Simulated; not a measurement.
**BTeH₂ radical: an energy map over angle H3–B1–Te2 and dihedral H3–B1–Te2–H4**

Computed with an electronic-structure code. Level: UKS PBE0-D4/def2-TZVP.

### 1 The starting structure

4 atoms, charge 0, spin multiplicity 2.

Atoms are counted from 1 here; the program's logs count them from 0.

Bond lengths: B1–Te2 2.096 Å, B1–H3 1.213 Å, Te2–H4 1.691 Å. Angles: Te2–B1–H3 126.6°, B1–Te2–H4 95.7°.

Geometry (Å):

```xyz
4
charge 0, multiplicity 2
B    -0.0989   -0.8792    0.2737
Te    0.4140    1.1242   -0.0653
H     0.4032   -1.6263    1.0865
H    -0.7184    1.3812   -1.2950
```

### 3 Setting up the map

First coordinate, angle H3–B1–Te2: 13 values from 92.1 to 162.1 °. Second coordinate, dihedral H3–B1–Te2–H4: 12 values from −180 to 150 °, periodic.

Nothing else is relaxed (all other coordinates rigid). Energies count from the relaxed molecule at the same level. Points are written as (first, second).

(The set-up runs are not shown.)

### 4 Point (150.5°, 0°)

Contents of input.yaml:

```yaml
crystal:
  periodic: [false, false, false]
  atoms:
    - { symbol: B, position_ang: [-0.094116, -0.870727, 0.274836] }
    - { symbol: Te, position_ang: [0.406763, 1.113951, -0.068106] }
    - { symbol: H, position_ang: [0.065235, -1.892621, 0.8645] }
    - { symbol: H, position_ang: [1.604028, 1.189588, 1.085249] }
magnetization:
  spin_polarized: true
  initial_magnetization: 1
basis:
  gaussian: { orbitals: def2-TZVP }
hamiltonian:
  xc: pbe0
  dispersion: d4
output:
  forces: true
```

On the command line:

```sh
$ dft run input.yaml --threads 1 --pin off --max-ram 2560MiB --backend cpu --events-out ev --progress --plain --runs-dir out
```

Q: Estimate wall time and peak memory on 1 thread of Arm Neoverse N1, shared host.

About 5.4 s, with a peak of 0.16 GiB.
